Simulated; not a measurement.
# KAu5: the cost of one run

Computed with an electronic-structure code (DFT PBEsol, scalar-relativistic, plane waves, PAW, unless a step's input says otherwise).

## (1) The structure to begin with

It takes space group P6/mmm (No. 191, hexagonal). The conventional cell has a = 5.754 Å, b = 5.754 Å, c = 4.449 Å, α = 90.00°, β = 90.00°, γ = 120.00°. Around Rb (site symmetry 6/mmm) lie 18 Au at 3.32 to 3.64 Å. Around Au (site symmetry -6m2) lie 6 Au at 2.78 Å. Au (site symmetry mmm) is surrounded by 8 Au at 2.78 to 2.88 Å.

Structure file:

```
Rb Au
1.0
     5.75363    0.00000    0.00000
    -2.87681    4.98279    0.00000
     0.00000    0.00000    4.44881
Rb Au
1 5
Cartesian
  0.0000 0.0000 0.0000
  0.0000 3.3219 0.0000
  2.8768 1.6609 0.0000
  2.8768 0.0000 2.2244
  1.4384 2.4914 2.2244
  -1.4384 2.4914 2.2244
```

This cell was relaxed beforehand with the same method: volume 21.26 Å³/atom, gap on the mesh none (metal).

## (2) Swap Rb → K

The start of KAu5: fractional positions of relaxed RbAu5, cell scaled by 0.987, a guess from tabulated radii.

## (3) Quick check of gap, pressure and forces (KAu5)

Contents of input.yaml:

```yaml
crystal:
  lattice:
    - [5.6789845335, 0.0, 0.0]
    - [-2.8394922668, 4.9181448737, 0.0]
    - [0.0, 0.0, 4.3910894835]
  atoms:
    - { symbol: K, position: [0.0, 0.0, 0.0] }
    - { symbol: Au, position: [0.3333333333, 0.6666666667, 0.0] }
    - { symbol: Au, position: [0.6666666667, 0.3333333333, 0.0] }
    - { symbol: Au, position: [0.5, 0.0, 0.5] }
    - { symbol: Au, position: [0.5, 0.5, 0.5] }
    - { symbol: Au, position: [0.0, 0.5, 0.5] }
basis:
  ecutwfc: 420
kpoints:
  mp_grid: { grid: [6, 6, 4] }
hamiltonian:
  xc: pbesol
scf:
  occupations: { method: gaussian, width: 0.1 }
output:
  forces: true
  stress: true
  eigenvalues: true
```

Run with:

```
$ dft run input.yaml --threads 1 --pin off --max-ram 2560MiB --backend cpu --events-out ev --progress --plain --runs-dir out
```

Q: Estimate wall time and peak memory on 1 thread of Arm Neoverse V1, shared host.

About 9.3 s, with a peak of 0.42 GiB.
